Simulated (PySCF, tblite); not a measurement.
# C5H9B2NS: geometry, infrared bands and NMR shifts

What infrared bands and NMR shifts should C5H9B2NS (`CB1C=CSB(N)C=C1`) show?

Computed with tblite 0.8.0 and PySCF 2.14.0, with density-fitted response routines of our own, on a single molecule in the gas phase. Atoms count from 0, in the outputs and in this text.

### Step 1. The starting structure

18 atoms, charge 0, multiplicity 1; geometry from: force field or distance geometry start.

Bonds of the start (Å): C0–B1 1.60, B1–C2 1.56, C2–C3 1.33, C3–S4 1.78, S4–B5 1.87, B5–N6 1.53, B5–C7 1.54, C7–C8 1.33, C8–B1 1.58, C0–H9 1.11, C0–H10 1.12, C0–H11 1.11, C2–H12 1.10, C3–H13 1.08, N6–H14 1.07, N6–H15 1.07, C7–H16 1.08, C8–H17 1.08.

### Step 2. Geometry optimisation with GFN2-xTB

The job: settings as JSON, then the geometry in Å.

```
{"job": {"kind": "relax", "xc": "GFN2-xTB", "basis": "xTB"}, "charge": 0, "multiplicity": 1}
C     -2.664000    -0.932300    -0.177200
B     -1.257300    -0.179100    -0.134400
C     -1.288500     1.301700    -0.616900
C     -0.319100     2.199500    -0.721900
S      1.408700     2.071100    -0.320100
B      2.065000     0.319800    -0.446600
N      3.575500     0.246800    -0.197100
C      1.266500    -0.984800    -0.259600
C     -0.042700    -1.192300    -0.137000
H     -3.084800    -0.764100    -1.189200
H     -3.351600    -0.547000     0.621900
H     -2.537900    -2.034000    -0.105700
H     -2.286600     1.645000    -0.918200
H     -0.606500     3.175000    -1.096200
H      3.689900     0.561600     0.817500
H      3.869000    -0.776800    -0.134000
H      1.876000    -1.872300    -0.235400
H     -0.320400    -2.231500    -0.026300
```

Command:

```
$ OMP_NUM_THREADS=1 python probes_run.py task.json out
```

One launch serves the whole session: the jobs run in the order shown.

Log:

```text
step      E/eV     max force
  0    -649.12513    2.950
  1    -649.43200    1.776
  2    -649.63005    1.563
  3    -649.72583    1.449
  4    -649.87799    1.352
  5    -649.94064    0.972
  6    -650.00898    0.638
  7    -650.07297    0.737
  8    -650.13112    0.456
  9    -650.16381    0.429
 10    -650.18725    0.463
 11    -650.21041    0.484
 12    -650.21551    1.365
 13    -650.25316    0.398
 14    -650.27505    0.373
 15    -650.30440    0.451
 16    -650.32466    0.488
 17    -650.34886    0.454
 18    -650.36895    0.280
 19    -650.37954    0.199
 20    -650.38606    0.252
 21    -650.39467    0.284
 22    -650.40192    0.201
 23    -650.40564    0.197
 24    -650.40837    0.164
 25    -650.41071    0.131
 26    -650.41438    0.166
 27    -650.41714    0.156
 28    -650.41960    0.134
 29    -650.42132    0.118
 30    -650.42316    0.115
 31    -650.42513    0.142
 32    -650.42667    0.110
 33    -650.42771    0.077
 34    -650.42868    0.072
 35    -650.42978    0.095
 36    -650.43081    0.096
 37    -650.43152    0.060
 38    -650.43198    0.055
 39    -650.43233    0.049
 40    -650.43261    0.056
 41    -650.43280    0.048
 42    -650.43293    0.040
 43    -650.43304    0.038
 44    -650.43316    0.036
 45    -650.43326    0.027
 46    -650.43335    0.018
 47    -650.43342    0.016
 48    -650.43348    0.021
 49    -650.43353    0.018
 50    -650.43357    0.013
 51    -650.43361    0.013
 52    -650.43364    0.014
 53    -650.43368    0.014
 54    -650.43373    0.016
 55    -650.43378    0.019
 56    -650.43384    0.019
 57    -650.43390    0.016
 58    -650.43395    0.019
 59    -650.43401    0.018
 60    -650.43406    0.017
 61    -650.43410    0.013
 62    -650.43413    0.013
 63    -650.43416    0.014
 64    -650.43421    0.019
 65    -650.43429    0.024
 66    -650.43437    0.025
 67    -650.43448    0.027
 68    -650.43461    0.035
 69    -650.43482    0.036
 70    -650.43516    0.043
 71    -650.43560    0.057
 72    -650.43604    0.053
 73    -650.43648    0.044
 74    -650.43706    0.055
 75    -650.43776    0.061
 76    -650.43832    0.059
 77    -650.43427    0.315
 78    -650.43886    0.036
 79    -650.43906    0.033
 80    -650.43974    0.079
 81    -650.44007    0.046
 82    -650.44075    0.029
 83    -650.44096    0.035
 84    -650.44114    0.032
 85    -650.44132    0.027
 86    -650.44146    0.024
 87    -650.44154    0.022
 88    -650.44161    0.021
 89    -650.44172    0.025
 90    -650.44188    0.029
 91    -650.44209    0.031
 92    -650.44230    0.035
 93    -650.44248    0.033
 94    -650.44270    0.041
 95    -650.44302    0.042
 96    -650.44340    0.041
 97    -650.44375    0.042
 98    -650.44398    0.040
 99    -650.44413    0.035
100    -650.44423    0.026
101    -650.44433    0.025
102    -650.44446    0.028
103    -650.44467    0.041
104    -650.44499    0.048
105    -650.44538    0.046
106    -650.44571    0.032
107    -650.44594    0.032
108    -650.44611    0.038
109    -650.44626    0.038
110    -650.44641    0.028
111    -650.44654    0.025
112    -650.44663    0.016
113    -650.44666    0.013
114    -650.44670    0.011
115    -650.44672    0.011
116    -650.44675    0.014
117    -650.44677    0.010
```

Along the way: (not every step is listed)

| step | energy from step 0 (eV) | largest force (eV/Å) |
| --- | --- | --- |
| 0 | 0.0000 | 2.9500 |
| 1 | -0.3069 | 1.7759 |
| 2 | -0.5049 | 1.5630 |
| 3 | -0.6007 | 1.4489 |
| 4 | -0.7529 | 1.3523 |
| 5 | -0.8155 | 0.9717 |
| 6 | -0.8838 | 0.6385 |
| 7 | -0.9478 | 0.7368 |
| 8 | -1.0060 | 0.4562 |
| 18 | -1.2438 | 0.2804 |
| 28 | -1.2945 | 0.1337 |
| 38 | -1.3068 | 0.0551 |
| 48 | -1.3084 | 0.0211 |
| 58 | -1.3088 | 0.0190 |
| 68 | -1.3095 | 0.0350 |
| 78 | -1.3137 | 0.0364 |
| 88 | -1.3165 | 0.0214 |
| 98 | -1.3188 | 0.0399 |
| 108 | -1.3210 | 0.0375 |
| 112 | -1.3215 | 0.0157 |
| 113 | -1.3215 | 0.0133 |
| 114 | -1.3216 | 0.0107 |
| 115 | -1.3216 | 0.0114 |
| 116 | -1.3216 | 0.0140 |
| 117 | -1.3216 | 0.0099 |

Close pairs (by a distance rule), those that changed most:

| bond | before (Å) | after (Å) | change (Å) |
| --- | --- | --- | --- |
| B5–N6 | 1.533 | 1.394 | -0.138 |
| N6–H14 | 1.068 | 1.006 | -0.062 |
| N6–H15 | 1.067 | 1.005 | -0.061 |
| S4–B5 | 1.875 | 1.828 | -0.047 |
| C3–S4 | 1.779 | 1.737 | -0.041 |
| C0–H10 | 1.122 | 1.088 | -0.034 |
| B1–C8 | 1.582 | 1.548 | -0.033 |
| B1–C2 | 1.558 | 1.535 | -0.023 |

The final coordinates are the input of the step that follows.

### Step 3. Harmonic vibrations with GFN2-xTB

The job: settings as JSON, then the geometry in Å.

```
{"job": {"kind": "ir", "xc": "GFN2-xTB", "basis": "xTB"}, "charge": 0, "multiplicity": 1}
C     -2.674676    -0.910792    -0.013543
B     -1.267694    -0.278237    -0.386671
C     -1.236179     1.225244    -0.694678
C     -0.239690     2.124256    -0.736786
S      1.446308     2.005382    -0.334973
B      2.002277     0.275241    -0.140919
N      3.329802     0.177673     0.274190
C      1.238980    -1.028315    -0.468614
C     -0.082750    -1.259683    -0.560059
H     -3.151627    -1.269668    -0.927297
H     -3.363558    -0.200502     0.439073
H     -2.595549    -1.771833     0.647836
H     -2.206148     1.663627    -0.922887
H     -0.448325     3.159471    -0.982628
H      3.905721     0.974227     0.488992
H      3.807219    -0.698264     0.398741
H      1.895816    -1.889132    -0.599406
H     -0.368685    -2.292378    -0.756788
```

Log:

```text
mode    cm-1     km/mol
  1      38.5      1.83
  2      62.5      3.27
  3      83.4      1.39
  4     182.0      1.07
  5     229.7      0.34
  6     241.3      1.45
  7     265.5      0.03
  8     297.4      2.00
  9     323.2      0.69
 10     409.4      5.87
 11     482.1      4.15
 12     518.1     14.31
 13     527.9      5.69
 14     574.8    176.61
 15     593.1      0.88
 16     601.9      5.58
 17     676.9     24.47
 18     716.5     13.72
 19     740.7     14.86
 20     779.8     12.50
 21     826.5     21.09
 22     836.5    153.37
 23     878.5      4.95
 24     933.6      4.20
 25     993.6      2.80
 26    1077.3    129.33
 27    1079.3    161.76
 28    1181.7     31.91
 29    1261.2      8.20
 30    1269.9     43.74
 31    1303.6    118.95
 32    1347.1     29.29
 33    1387.3     44.36
 34    1394.0     46.16
 35    1492.8      1.45
 36    1504.7      2.36
 37    1528.5    150.53
 38    1573.5    251.79
 39    1615.4      2.59
 40    2947.8     63.49
 41    2976.7    102.93
 42    2980.2     31.59
 43    2985.5     48.91
 44    3021.4      9.27
 45    3022.2     68.32
 46    3028.9     35.55
 47    3492.7     10.88
 48    3529.3      1.06
```

The strongest bands and the atoms that carry them (share of the mass-weighted mode):

| cm⁻¹ | km/mol | atoms |
| --- | --- | --- |
| 575 | 176.6 | H14 69 %, N6 18 %, H15 11 % |
| 836 | 153.4 | H9 25 %, B1 24 %, C0 12 % |
| 1077 | 129.3 | B5 30 %, B1 28 %, H17 11 % |
| 1079 | 161.8 | B1 38 %, B5 26 % |
| 1304 | 119.0 | B5 49 %, N6 17 %, H17 13 % |
| 1528 | 150.5 | H14 41 %, H15 40 %, N6 16 % |
| 1574 | 251.8 | C2 54 %, C3 41 % |
| 2977 | 102.9 | H17 68 %, H16 14 % |

### Step 4. NMR shieldings: PBE0/pcSseg-1

The job, as its differences from that of step 3:

```diff
@@ -1,2 +1,2 @@
-{"job": {"kind": "ir", "xc": "GFN2-xTB", "basis": "xTB"}, "charge": 0, "multiplicity": 1}
+{"job": {"kind": "nmr", "xc": "PBE0", "basis": "pcSseg-1"}, "charge": 0, "multiplicity": 1}
 C     -2.674676    -0.910792    -0.013543
```

Method: GIAO PBE0/pcSseg-1 NMR shielding, non-relativistic, gas phase.

Log:

```text
coarse grid: 15872 points
cycle   1  E = -697.9552379693  dE =  1.218e+00  |g| = 5.601e-01  |ddm| = 3.948e+00
cycle   2  E = -697.9079257383  dE =  4.731e-02  |g| = 7.050e-01  |ddm| = 1.128e+00
cycle   3  E = -698.0329093749  dE = -1.250e-01  |g| = 1.513e-01  |ddm| = 7.498e-01
cycle   4  E = -698.0392996810  dE = -6.390e-03  |g| = 3.548e-02  |ddm| = 1.738e-01
cycle   5  E = -698.0395669521  dE = -2.673e-04  |g| = 1.527e-02  |ddm| = 3.859e-02
cycle   6  E = -698.0396233745  dE = -5.642e-05  |g| = 4.033e-03  |ddm| = 1.597e-02
cycle   7  E = -698.0396269452  dE = -3.571e-06  |g| = 1.499e-03  |ddm| = 4.742e-03
final grid: 149544 points
cycle   8  E = -698.0880370003  dE = -3.496e-05  |g| = 1.126e-02  |ddm| = 3.870e-02
cycle   9  E = -698.0880136215  dE =  2.338e-05  |g| = 1.456e-02  |ddm| = 2.421e-02
cycle  10  E = -698.0880681769  dE = -5.456e-05  |g| = 1.716e-03  |ddm| = 1.549e-02
cycle  11  E = -698.0880690334  dE = -8.565e-07  |g| = 3.989e-04  |ddm| = 1.995e-03
cycle  12  E = -698.0880690707  dE = -3.734e-08  |g| = 1.472e-04  |ddm| = 4.563e-04
cycle  13  E = -698.0880690759  dE = -5.162e-09  |g| = 3.281e-05  |ddm| = 1.466e-04
cycle  14  E = -698.0880690762  dE = -3.074e-10  |g| = 1.100e-05  |ddm| = 4.877e-05
converged SCF energy = -698.0880690762

GIAO shielding tensors (ppm)
atom      isotropic    diamagn.    paramagn.     s11        s22        s33       span
  0 C      170.461     252.886     -82.425    156.119    170.232    185.032     28.913
  1 B       39.059     188.072    -149.013    -20.188     16.258    121.108    141.296
  2 C       44.927     257.267    -212.340    -71.137     51.604    154.316    225.453
  3 C       31.621     256.756    -225.136    -80.117     28.489    146.490    226.607
  4 S      415.219    1059.118    -643.899    226.803    439.362    579.493    352.690
  5 B       64.460     193.427    -128.967     39.670     46.451    107.260     67.590
  6 N      169.068     315.533    -146.465     93.982    198.275    214.947    120.965
  7 C       30.750     257.487    -226.738    -81.767     19.583    154.432    236.198
  8 C       17.934     257.033    -239.099   -106.513      2.901    157.414    263.927
  9 H       30.818      28.978       1.840     27.248     28.787     36.420      9.173
 10 H       30.813      30.693       0.120     26.977     29.881     35.581      8.604
 11 H       30.753      31.217      -0.464     27.043     29.654     35.563      8.520
 12 H       24.618      30.836      -6.218     21.171     23.081     29.601      8.430
 13 H       24.392      29.390      -4.998     20.253     23.943     28.980      8.728
 14 H       28.277      29.530      -1.253     22.315     27.344     35.172     12.857
 15 H       28.112      30.123      -2.011     22.632     25.650     36.054     13.421
 16 H       24.425      31.869      -7.444     21.751     22.739     28.787      7.036
 17 H       23.763      32.135      -8.372     19.649     22.913     28.727      9.078
```

It took 93 s on 1 thread of Arm Neoverse N1, shared host; peak memory 0.91 GiB.

Shifts follow as δ = σ(reference) − σ, with reference shieldings (ppm) from runs at the same level and on the same kind of geometry: 1H TMS 31.72, 13C TMS 186.9, 15N NH3 267.7, 11B BF3·OEt2 100.1, 33S CS2 504. The references are single molecules in the gas phase, so shifts against H2O, NH3, PH3, H3PO4 or CFCl3 are not on the usual liquid scales and can be off by tens of ppm. Atoms listed in one row are averaged.

| atoms | environment | σ (ppm) | δ (ppm) | δ scaled to CDCl3 |
| --- | --- | --- | --- | --- |
| C8 | alkene CH | 17.9 | 169.0 | 163.0 |
| C7 | alkene CH | 30.7 | 156.2 | 150.5 |
| C3 | alkene CH | 31.6 | 155.3 | 145.3 |
| C2 | alkene CH | 44.9 | 142.0 | 136.7 |
| C0 | methyl carbon bonded to B | 170.5 | 16.5 | 14.2 |
| H17 | hydrogen on an alkene CH | 23.76 | 7.95 | 7.60 |
| H13 | hydrogen on an alkene CH | 24.39 | 7.33 | 7.01 |
| H16 | hydrogen on an alkene CH | 24.43 | 7.29 | 6.98 |
| H12 | hydrogen on an alkene CH | 24.62 | 7.10 | 6.80 |
| H14, H15 | hydrogen on a nitrogen bonded to B | 28.19 | 3.52 | – |
| H9, H10, H11 | hydrogen on a methyl carbon bonded to B | 30.79 | 0.92 | 0.97 |
| B1 | boron bonded to 3 C, in a 7-membered ring | 39.1 | 61.0 | – |
| B5 | boron bonded to C, N, S, in a 7-membered ring | 64.5 | 35.6 | – |
| S4 | sulfur bonded to C, B, in a 7-membered ring | 415 | 89 | – |
| N6 | nitrogen bonded to B, 2 H | 169.1 | 98.7 | – |

The scaled column applies a straight-line fit of computed shieldings to shifts measured in CDCl3, with any fitted terms for Cl, Br or S neighbours (root-mean-square error 0.16 ppm for H, 1.9 ppm for C).

The run also stored atomic charges by several schemes (e):

| atoms | Mulliken | IAO | Hirshfeld | ESP fit |
| --- | --- | --- | --- | --- |
| C0 | -0.53 | -0.57 | -0.20 | -0.77 |
| B1 | 0.56 | 0.24 | 0.16 | 0.84 |
| C2 | -0.33 | -0.30 | -0.14 | -0.65 |
| C3 | -0.22 | -0.21 | -0.04 | 0.06 |
| S4 | -0.14 | 0.13 | -0.01 | -0.30 |
| B5 | 0.48 | 0.10 | 0.12 | 0.54 |
| N6 | -0.44 | -0.54 | -0.24 | -0.99 |
| C7 | -0.30 | -0.23 | -0.10 | -0.21 |
| C8 | -0.31 | -0.22 | -0.10 | -0.49 |

Mayer bond orders: C0–B1 1.02, B1–C2 1.02, C2–C3 1.79, C3–S4 1.15, S4–B5 0.98, B5–N6 1.31, B5–C7 0.99, C7–C8 1.87, C8–B1 0.99.

Ring of atoms B1, C2, C3, S4, B5, C7, C8: NICS(0) 1.5, NICS(1) -1.4, NICS(1)zz 0.8 ppm (means of both faces).

The fields below are evaluated on a grid from the run's orbitals.

Frontier orbitals at PBE0/pcSseg-1, with the share of their density that lies nearest to each atom:

| orbital | energy (eV) | lies on |
| --- | --- | --- |
| HOMO | -6.55 | S4 40 %; C2 23 %; N6 11 % |
| LUMO | -1.82 | B1 29 %; C7 17 %; C3 13 % |

ELF in a plane through or near 9 of the atoms.

Values, 10 rows by 14 columns:
```
0.00 0.00 0.00 0.00 0.00 0.00 0.00 0.00 0.00 0.00 0.00 0.00 0.00 0.00
0.00 0.00 0.00 0.00 0.00 0.00 0.00 0.00 0.00 0.00 0.00 0.00 0.00 0.00
0.00 0.00 0.00 0.00 0.01 0.17 0.01 0.17 0.16 0.00 0.00 0.00 0.00 0.00
0.00 0.00 0.01 0.24 0.16 0.98 0.31 0.88 0.79 0.04 0.09 0.04 0.00 0.00
0.00 0.00 0.18 0.87 0.25 0.86 0.41 0.29 0.65 0.70 0.97 0.74 0.01 0.00
0.00 0.00 0.33 0.76 0.70 0.15 0.15 0.22 0.28 0.42 0.26 0.07 0.00 0.00
0.00 0.00 0.01 0.01 0.61 0.39 0.81 0.76 0.35 0.99 0.24 0.00 0.00 0.00
0.00 0.00 0.00 0.11 0.87 0.84 0.33 0.95 0.07 0.93 0.27 0.00 0.00 0.00
0.00 0.00 0.00 0.00 0.09 0.06 0.10 0.99 0.13 0.00 0.00 0.00 0.00 0.00
0.00 0.00 0.00 0.00 0.00 0.00 0.00 0.00 0.00 0.00 0.00 0.00 0.00 0.00
```
The map spans 13.3 Å across and 11.7 Å up, centred on the molecule. Atoms in the plane (x, y in Å): B1 (1.3, 0.1), C2 (1.1, -1.4), C3 (0.0, -2.2), S4 (-1.7, -1.8), B5 (-2.0, -0.1), C7 (-1.1, 1.1), C8 (0.2, 1.2), H12 (2.0, -1.9), H13 (0.1, -3.2).

On the surface of density 0.002 e/bohr³ the electrostatic potential runs from -0.75 V near S4 to 1.78 V near H15.

### Step 5. What came out

```
                                                              quantity                                   value
                             strongest single infrared mode (GFN2-xTB)                   1574 cm⁻¹, 252 km/mol
                                          zero-point energy (GFN2-xTB)                           85.5 kcal/mol
                                13C shifts against TMS (PBE0/pcSseg-1)    169.0, 156.2, 155.3, 142.0, 16.5 ppm
1H shifts against TMS (PBE0/pcSseg-1, means over atoms taken as alike)  7.95, 7.33, 7.29, 7.10, 3.52, 0.92 ppm
                           11B shifts against BF3·OEt2 (PBE0/pcSseg-1)                          61.0, 35.6 ppm
                                33S shifts against CS2 (PBE0/pcSseg-1)                                  89 ppm
                                15N shifts against NH3 (PBE0/pcSseg-1)                                98.7 ppm
                                 surface potential, least and greatest                      -0.75 V and 1.78 V
```

The optimisation took 117 steps and gained 1.322 eV; among the close pairs (by a distance rule), B5–N6 changed most, from 1.533 to 1.394 Å. All 48 modes are real, so the xTB geometry is a minimum. The strongest single mode, at 1574 cm⁻¹, moves mainly C2 and C3. Unscaled tight-binding wavenumbers are off by several per cent, some by more. Its intensities can rank the bands wrongly. At PBE0/pcSseg-1: The widest tensor belongs to S4: span 353 ppm, with a paramagnetic part of -644 ppm. At PBE0/pcSseg-1, counted by nearest atom on the grid, the HOMO lies on S4 40 %; C2 23 %, the LUMO on B1 29 %; C7 17 %.
